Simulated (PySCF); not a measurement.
# AlH₈NOSi: core binding energies at several levels of theory, part 3 of 3

PySCF 2.14.0. Atoms count from 0.

## Step 9: Core holes by ΔSCF: SCAN, X2C

What the job is given:

```
{"job": {"kind": "xps", "basis": "def2-TZVP"}, "charge": 0, "multiplicity": 1}
N      1.921461    -0.749957     0.342241
Al     0.660282     0.874323     0.302118
O     -0.804520    -0.045954     0.134873
Si    -2.363449    -0.503263    -0.016063
H      2.910080    -0.504912     0.412332
H      1.798039    -1.306103    -0.505647
H      1.693843    -1.353856     1.133887
H      1.178987     1.624665    -1.013004
H      0.941286     1.511409     1.743003
H     -2.449815    -1.987091    -0.222427
H     -3.029934     0.153379    -1.186729
H     -3.162644    -0.174846     1.208567
```

With the program's defaults for keys left out, this is: delta-SCF UKS SCAN, def2-TZVP on the ionised atom, pcseg-1 elsewhere, spin-free X2C.

The program printed:

```text
ground state, core basis on atom 0 (N), 121 functions
  cycle   1  E = -667.61044154  |g| = 8.47e-01
  cycle   2  E = -666.97368838  |g| = 1.92e+00
  cycle   3  E = -667.74868429  |g| = 1.72e-01
  cycle   4  E = -667.75368307  |g| = 1.05e-01
  cycle   5  E = -667.75577997  |g| = 1.65e-02
  cycle   6  E = -667.75586414  |g| = 1.72e-03
  cycle   7  E = -667.75586571  |g| = 5.37e-04
  cycle   8  E = -667.75586502  |g| = 6.31e-05
  E(ground) = -667.82325691 Eh
hole in N 1s of atom 0
  cycle   1  E = -652.09440587  |g| = 1.79e+00
  cycle   2  E = -643.88135920  |g| = 3.10e+00
  cycle   3  E = -652.49024208  |g| = 6.23e-01
  cycle   4  E = -652.63805188  |g| = 5.21e-01
  cycle   5  E = -652.72358540  |g| = 2.44e-01
  cycle   6  E = -652.74727397  |g| = 2.44e-02
  cycle   7  E = -652.74764762  |g| = 6.45e-03
  cycle   8  E = -652.74767272  |g| = 1.34e-03
  cycle   9  E = -652.74767408  |g| = 4.98e-04
  E(ion) = -652.81456112 Eh   <S^2> = 0.7628   hole on atom = 1.000   binding energy = 408.407 eV
ground state, core basis on atom 1 (Al), 123 functions
  cycle   1  E = -667.76983692  |g| = 3.81e-02
  cycle   2  E = -667.76990878  |g| = 2.76e-02
  cycle   3  E = -667.76999157  |g| = 7.14e-03
  cycle   4  E = -667.77000289  |g| = 2.51e-03
  cycle   5  E = -667.76999929  |g| = 4.37e-04
  E(ground) = -667.80290100 Eh
hole in Al 1s of atom 1
  cycle   1  E = -609.19975742  |g| = 2.90e+00
  cycle   2  E = -609.61021390  |g| = 1.54e+00
  cycle   3  E = -610.03539438  |g| = 3.66e-01
  cycle   4  E = -610.08783081  |g| = 2.34e-01
  cycle   5  E = -610.10596412  |g| = 8.30e-02
  cycle   6  E = -610.10925926  |g| = 1.23e-02
  cycle   7  E = -610.10931896  |g| = 5.01e-03
  cycle   8  E = -610.10933055  |g| = 8.52e-04
  cycle   9  E = -610.10933064  |g| = 2.04e-04
  E(ion) = -610.14594439 Eh   <S^2> = 0.7516   hole on atom = 1.000   binding energy = 1568.926 eV
hole in Al 2p of atom 1
  cycle   1  E = -664.55016903  |g| = 1.05e+00
  cycle   2  E = -664.63147381  |g| = 7.34e-01
  cycle   3  E = -664.80392150  |g| = 1.68e-01
  cycle   4  E = -664.81383338  |g| = 1.03e-01
  cycle   5  E = -664.81757906  |g| = 2.79e-02
  cycle   6  E = -664.81793449  |g| = 6.76e-03
  cycle   7  E = -664.81795206  |g| = 2.56e-03
  cycle   8  E = -664.81795591  |g| = 4.60e-04
  E(ion) = -664.85906308 Eh   <S^2> = 0.7514   hole on atom = 1.004   binding energy = 80.106 eV
  2p3/2 = 79.781 eV   2p1/2 = 80.254 eV
ground state, core basis on atom 2 (O), 121 functions
  cycle   1  E = -667.77626580  |g| = 8.26e-02
  cycle   2  E = -667.77211022  |g| = 1.72e-01
  cycle   3  E = -667.77743512  |g| = 5.92e-03
  cycle   4  E = -667.77744351  |g| = 1.31e-03
  cycle   5  E = -667.77744384  |g| = 2.34e-04
  E(ground) = -667.84234611 Eh
hole in O 1s of atom 2
  cycle   1  E = -647.22278556  |g| = 2.14e+00
  cycle   2  E = -646.88396803  |g| = 1.90e+00
  cycle   3  E = -647.96830861  |g| = 4.22e-01
  cycle   4  E = -648.02723804  |g| = 6.21e-02
  cycle   5  E = -648.02881014  |g| = 1.59e-02
  cycle   6  E = -648.02890649  |g| = 7.49e-03
  cycle   7  E = -648.02893145  |g| = 1.63e-03
  cycle   8  E = -648.02893376  |g| = 3.98e-04
  E(ion) = -648.09548970 Eh   <S^2> = 0.7615   hole on atom = 1.000   binding energy = 537.339 eV
ground state, core basis on atom 3 (Si), 123 functions
  cycle   1  E = -667.77429668  |g| = 1.25e-01
  cycle   2  E = -667.76700093  |g| = 2.30e-01
  cycle   3  E = -667.77685192  |g| = 1.80e-02
  cycle   4  E = -667.77690686  |g| = 1.94e-03
  cycle   5  E = -667.77690749  |g| = 6.73e-04
  cycle   6  E = -667.77690806  |g| = 2.38e-04
  E(ground) = -667.80422789 Eh
hole in Si 1s of atom 3
  cycle   1  E = -598.83629851  |g| = 2.95e+00
  cycle   2  E = -597.59561362  |g| = 1.95e+00
  cycle   3  E = -598.86504798  |g| = 1.12e+00
  cycle   4  E = -599.68922331  |g| = 3.76e-01
  cycle   5  E = -599.70529362  |g| = 3.74e-01
  cycle   6  E = -599.76013135  |g| = 3.79e-02
  cycle   7  E = -599.76092951  |g| = 1.36e-02
  cycle   8  E = -599.76101326  |g| = 6.51e-03
  cycle   9  E = -599.76103242  |g| = 9.16e-04
  cycle  10  E = -599.76103278  |g| = 2.50e-04
  E(ion) = -599.79750734 Eh   <S^2> = 0.7520   hole on atom = 1.000   binding energy = 1850.557 eV
hole in Si 2p of atom 3
  cycle   1  E = -663.51409701  |g| = 1.18e+00
  cycle   2  E = -662.08110236  |g| = 1.36e+00
  cycle   3  E = -663.62562757  |g| = 5.00e-01
  cycle   4  E = -663.80620963  |g| = 1.35e-01
  cycle   5  E = -663.81271317  |g| = 1.54e-01
  cycle   6  E = -663.82163355  |g| = 2.46e-02
  cycle   7  E = -663.82196046  |g| = 5.52e-03
  cycle   8  E = -663.82197310  |g| = 3.06e-03
  cycle   9  E = -663.82197795  |g| = 3.94e-04
  E(ion) = -663.86257659 Eh   <S^2> = 0.7510   hole on atom = 1.003   binding energy = 107.258 eV
  2p3/2 = 107.024 eV   2p1/2 = 107.636 eV
```

Wall time 24 s (1 thread of Arm Neoverse V2, shared host); peak memory 0.4 GiB.

Binding energies by hole, beside the orbital energy of the ground state; the difference holds orbital relaxation and, for a density functional, its self-interaction error:

| hole | stands for | environment | ΔSCF (eV; 2p as the shell's mean) | −ε (eV) | ⟨S²⟩ |
| --- | --- | --- | --- | --- | --- |
| N1s on N0 | N0 | donor nitrogen of a Lewis adduct | 408.41 | 388.0 | 0.763 |
| Al1s on Al1 | Al1 | aluminium bonded to N, O, 2 H | 1568.93 | 1518.0 | 0.752 |
| Al2p on Al1 | Al1 | aluminium bonded to N, O, 2 H | 79.94 | 69.9 | 0.751 |
| O1s on O2 | O2 | oxygen bonded to Al, Si | 537.34 | 515.3 | 0.761 |
| Si1s on Si3 | Si3 | silicon bonded to O, 3 H | 1850.56 | 1794.2 | 0.752 |
| Si2p on Si3 | Si3 | silicon bonded to O, 3 H | 107.23 | 96.1 | 0.751 |

With the spin-orbit splitting: Al1 2p3/2 79.78, 2p1/2 80.25 eV; Si3 2p3/2 107.02, 2p1/2 107.64 eV. The table gives each 2p level as the mean over the whole 2p shell (two parts 2p3/2, one part 2p1/2), which differs a little from the single hole in the log.

## Step 10: Core holes by ΔSCF: SCAN, non-relativistic

The job, as its differences from that of step 9:

```diff
@@ -1,2 +1,2 @@
-{"job": {"kind": "xps", "basis": "def2-TZVP"}, "charge": 0, "multiplicity": 1}
+{"job": {"kind": "xps", "x2c": false}, "charge": 0, "multiplicity": 1}
 N      1.921461    -0.749957     0.342241
```

Method: delta-SCF UKS SCAN, pcX-2 on the ionised atom, pcseg-1 elsewhere, non-relativistic.

The program printed:

```text
ground state, core basis on atom 0 (N), 135 functions
  cycle   1  E = -666.58419783  |g| = 8.44e-01
  cycle   2  E = -665.96542919  |g| = 1.90e+00
  cycle   3  E = -666.72075216  |g| = 1.70e-01
  cycle   4  E = -666.72560117  |g| = 1.05e-01
  cycle   5  E = -666.72764677  |g| = 1.64e-02
  cycle   6  E = -666.72772906  |g| = 1.88e-03
  cycle   7  E = -666.72773002  |g| = 5.46e-04
  cycle   8  E = -666.72773044  |g| = 6.84e-05
  E(ground) = -666.79468974 Eh
hole in N 1s of atom 0
  cycle   1  E = -651.07245147  |g| = 1.84e+00
  cycle   2  E = -643.18276492  |g| = 3.33e+00
  cycle   3  E = -651.53653510  |g| = 5.57e-01
  cycle   4  E = -651.62687545  |g| = 5.40e-01
  cycle   5  E = -651.72534242  |g| = 2.22e-01
  cycle   6  E = -651.74509860  |g| = 2.44e-02
  cycle   7  E = -651.74546807  |g| = 6.44e-03
  cycle   8  E = -651.74549504  |g| = 1.39e-03
  cycle   9  E = -651.74549640  |g| = 5.54e-04
  cycle  10  E = -651.74549651  |g| = 1.91e-04
  E(ion) = -651.81221710 Eh   <S^2> = 0.7641   hole on atom = 1.000   binding energy = 407.694 eV
ground state, core basis on atom 1 (Al), 146 functions
  cycle   1  E = -666.75186224  |g| = 3.71e-02
  cycle   2  E = -666.75192712  |g| = 2.32e-02
  cycle   3  E = -666.75199723  |g| = 9.57e-03
  cycle   4  E = -666.75201020  |g| = 6.36e-03
  cycle   5  E = -666.75201590  |g| = 6.77e-04
  cycle   6  E = -666.75201652  |g| = 2.04e-04
  E(ground) = -666.78527518 Eh
hole in Al 1s of atom 1
  cycle   1  E = -608.32068213  |g| = 3.95e+00
  cycle   2  E = -608.72375403  |g| = 1.87e+00
  cycle   3  E = -609.20148666  |g| = 4.73e-01
  cycle   4  E = -609.26617376  |g| = 3.40e-01
  cycle   5  E = -609.30674258  |g| = 1.13e-01
  cycle   6  E = -609.31250218  |g| = 1.67e-02
  cycle   7  E = -609.31254710  |g| = 1.26e-02
  cycle   8  E = -609.31261852  |g| = 1.89e-03
  cycle   9  E = -609.31261979  |g| = 4.18e-04
  E(ion) = -609.34797431 Eh   <S^2> = 0.7518   hole on atom = 1.000   binding energy = 1562.949 eV
hole in Al 2p of atom 1
  cycle   1  E = -663.53676682  |g| = 1.07e+00
  cycle   2  E = -663.60444243  |g| = 8.17e-01
  cycle   3  E = -663.79754914  |g| = 1.66e-01
  cycle   4  E = -663.80470549  |g| = 1.21e-01
  cycle   5  E = -663.80954079  |g| = 4.04e-02
  cycle   6  E = -663.81028077  |g| = 8.06e-03
  cycle   7  E = -663.81029896  |g| = 4.55e-03
  cycle   8  E = -663.81030876  |g| = 5.14e-04
  cycle   9  E = -663.81031015  |g| = 1.77e-04
  E(ion) = -663.85127737 Eh   <S^2> = 0.7517   hole on atom = 1.003   binding energy = 79.838 eV
  2p3/2 = 79.512 eV   2p1/2 = 79.987 eV
ground state, core basis on atom 2 (O), 135 functions
  cycle   1  E = -666.75009702  |g| = 8.06e-02
  cycle   2  E = -666.74754096  |g| = 1.37e-01
  cycle   3  E = -666.75080660  |g| = 1.75e-02
  cycle   4  E = -666.75086009  |g| = 2.27e-03
  cycle   5  E = -666.75086196  |g| = 3.48e-04
  E(ground) = -666.81568278 Eh
hole in O 1s of atom 2
  cycle   1  E = -646.21184687  |g| = 2.23e+00
  cycle   2  E = -645.83420228  |g| = 2.16e+00
  cycle   3  E = -647.00953032  |g| = 3.48e-01
  cycle   4  E = -647.04256186  |g| = 5.39e-02
  cycle   5  E = -647.04364931  |g| = 1.97e-02
  cycle   6  E = -647.04380404  |g| = 9.06e-03
  cycle   7  E = -647.04384010  |g| = 1.91e-03
  cycle   8  E = -647.04384201  |g| = 4.95e-04
  E(ion) = -647.10996874 Eh   <S^2> = 0.7622   hole on atom = 1.000   binding energy = 536.220 eV
ground state, core basis on atom 3 (Si), 146 functions
  cycle   1  E = -666.75831123  |g| = 1.01e-01
  cycle   2  E = -666.75341617  |g| = 1.89e-01
  cycle   3  E = -666.76007658  |g| = 1.10e-02
  cycle   4  E = -666.76010390  |g| = 3.31e-03
  cycle   5  E = -666.76010474  |g| = 5.24e-04
  cycle   6  E = -666.76010511  |g| = 1.45e-04
  E(ground) = -666.78806891 Eh
hole in Si 1s of atom 3
  cycle   1  E = -598.00817923  |g| = 4.32e+00
  cycle   2  E = -596.76307130  |g| = 2.35e+00
  cycle   3  E = -597.11077635  |g| = 1.63e+00
  cycle   4  E = -598.94498227  |g| = 4.78e-01
  cycle   5  E = -598.94577214  |g| = 5.08e-01
  cycle   6  E = -599.04417826  |g| = 7.00e-02
  cycle   7  E = -599.04711911  |g| = 1.92e-02
  cycle   8  E = -599.04728347  |g| = 8.99e-03
  cycle   9  E = -599.04731540  |g| = 2.58e-03
  cycle  10  E = -599.04731933  |g| = 4.02e-04
  E(ion) = -599.08324133 Eh   <S^2> = 0.7523   hole on atom = 1.000   binding energy = 1842.342 eV
hole in Si 2p of atom 3
  cycle   1  E = -662.50204343  |g| = 1.22e+00
  cycle   2  E = -661.04733352  |g| = 1.44e+00
  cycle   3  E = -662.62433302  |g| = 5.04e-01
  cycle   4  E = -662.80011457  |g| = 1.40e-01
  cycle   5  E = -662.80364005  |g| = 1.71e-01
  cycle   6  E = -662.81484201  |g| = 2.30e-02
  cycle   7  E = -662.81513071  |g| = 5.47e-03
  cycle   8  E = -662.81514366  |g| = 2.98e-03
  cycle   9  E = -662.81514651  |g| = 4.79e-04
  E(ion) = -662.85524939 Eh   <S^2> = 0.7513   hole on atom = 1.003   binding energy = 107.017 eV
  2p3/2 = 106.786 eV   2p1/2 = 107.403 eV
```

Wall time 26 s (1 thread of Arm Neoverse V2, shared host); peak memory 0.5 GiB.

Binding energies by hole, beside the orbital energy of the ground state; the difference holds orbital relaxation and, for a density functional, its self-interaction error:

| hole | stands for | environment | ΔSCF (eV; 2p as the shell's mean) | −ε (eV) | ⟨S²⟩ |
| --- | --- | --- | --- | --- | --- |
| N1s on N0 | N0 | donor nitrogen of a Lewis adduct | 407.69 | 387.9 | 0.764 |
| Al1s on Al1 | Al1 | aluminium bonded to N, O, 2 H | 1562.95 | 1514.2 | 0.752 |
| Al2p on Al1 | Al1 | aluminium bonded to N, O, 2 H | 79.67 | 69.8 | 0.752 |
| O1s on O2 | O2 | oxygen bonded to Al, Si | 536.22 | 514.9 | 0.762 |
| Si1s on Si3 | Si3 | silicon bonded to O, 3 H | 1842.34 | 1789.0 | 0.752 |
| Si2p on Si3 | Si3 | silicon bonded to O, 3 H | 106.99 | 96.0 | 0.751 |

With the spin-orbit splitting: Al1 2p3/2 79.51, 2p1/2 79.99 eV; Si3 2p3/2 106.79, 2p1/2 107.40 eV. The table gives each 2p level as the mean over the whole 2p shell (two parts 2p3/2, one part 2p1/2), which differs a little from the single hole in the log.

## Step 11: Outcome

What follows sums up all 3 parts.

| quantity | value |
| --- | --- |
| point group | C1 |
| rotational constants (main isotopes) | 9.66, 1.84, 1.63 GHz |
| N1s binding energies, SCAN/pcX-2 | N0 407.90 eV |
| Al1s binding energies, SCAN/pcX-2 | Al1 1566.11 eV |
| Al2p binding energies, SCAN/pcX-2 | Al1 79.63 eV |
| O1s binding energies, SCAN/pcX-2 | O2 536.60 eV |
| Si1s binding energies, SCAN/pcX-2 | Si3 1846.69 eV |
| Si2p binding energies, SCAN/pcX-2 | Si3 106.95 eV |
| N1s binding energies, B3LYP/pcX-2 | N0 407.85 eV |
| Al1s binding energies, B3LYP/pcX-2 | Al1 1565.02 eV |
| Al2p binding energies, B3LYP/pcX-2 | Al1 79.75 eV |
| O1s binding energies, B3LYP/pcX-2 | O2 536.33 eV |
| Si1s binding energies, B3LYP/pcX-2 | Si3 1845.40 eV |
| Si2p binding energies, B3LYP/pcX-2 | Si3 106.97 eV |
| N1s binding energies, PBE0/pcX-2 | N0 407.34 eV |
| Al1s binding energies, PBE0/pcX-2 | Al1 1564.14 eV |
| Al2p binding energies, PBE0/pcX-2 | Al1 79.40 eV |
| O1s binding energies, PBE0/pcX-2 | O2 535.83 eV |
| Si1s binding energies, PBE0/pcX-2 | Si3 1844.50 eV |
| Si2p binding energies, PBE0/pcX-2 | Si3 106.60 eV |
| N1s binding energies, PBE/pcX-2 | N0 406.95 eV |
| Al1s binding energies, PBE/pcX-2 | Al1 1563.17 eV |
| Al2p binding energies, PBE/pcX-2 | Al1 79.18 eV |
| O1s binding energies, PBE/pcX-2 | O2 535.59 eV |
| Si1s binding energies, PBE/pcX-2 | Si3 1843.33 eV |
| Si2p binding energies, PBE/pcX-2 | Si3 106.26 eV |
| N1s binding energies, HF/pcX-2 | N0 407.71 eV |
| Al1s binding energies, HF/pcX-2 | Al1 1566.66 eV |
| Al2p binding energies, HF/pcX-2 | Al1 78.91 eV |
| O1s binding energies, HF/pcX-2 | O2 535.82 eV |
| Si1s binding energies, HF/pcX-2 | Si3 1847.73 eV |
| Si2p binding energies, HF/pcX-2 | Si3 106.50 eV |
| N1s binding energies, SCAN/pcX-1 | N0 407.96 eV |
| Al1s binding energies, SCAN/pcX-1 | Al1 1566.24 eV |
| Al2p binding energies, SCAN/pcX-1 | Al1 79.83 eV |
| O1s binding energies, SCAN/pcX-1 | O2 536.70 eV |
| Si1s binding energies, SCAN/pcX-1 | Si3 1846.84 eV |
| Si2p binding energies, SCAN/pcX-1 | Si3 107.21 eV |
| N1s binding energies, SCAN/def2-TZVP | N0 408.41 eV |
| Al1s binding energies, SCAN/def2-TZVP | Al1 1568.93 eV |
| Al2p binding energies, SCAN/def2-TZVP | Al1 79.94 eV |
| O1s binding energies, SCAN/def2-TZVP | O2 537.34 eV |
| Si1s binding energies, SCAN/def2-TZVP | Si3 1850.56 eV |
| Si2p binding energies, SCAN/def2-TZVP | Si3 107.23 eV |
| N1s binding energies, SCAN/pcX-2, non-relativistic | N0 407.69 eV |
| Al1s binding energies, SCAN/pcX-2, non-relativistic | Al1 1562.95 eV |
| Al2p binding energies, SCAN/pcX-2, non-relativistic | Al1 79.67 eV |
| O1s binding energies, SCAN/pcX-2, non-relativistic | O2 536.22 eV |
| Si1s binding energies, SCAN/pcX-2, non-relativistic | Si3 1842.34 eV |
| Si2p binding energies, SCAN/pcX-2, non-relativistic | Si3 106.99 eV |

Single values in the summary come from the first run of each kind that ended normally (SCAN/pcX-2), which need not be the best level. Relaxing lowered the energy by 0.205 eV in 12 steps; the close pair that moved most is O2–Si3, from 1.570 to 1.632 Å.
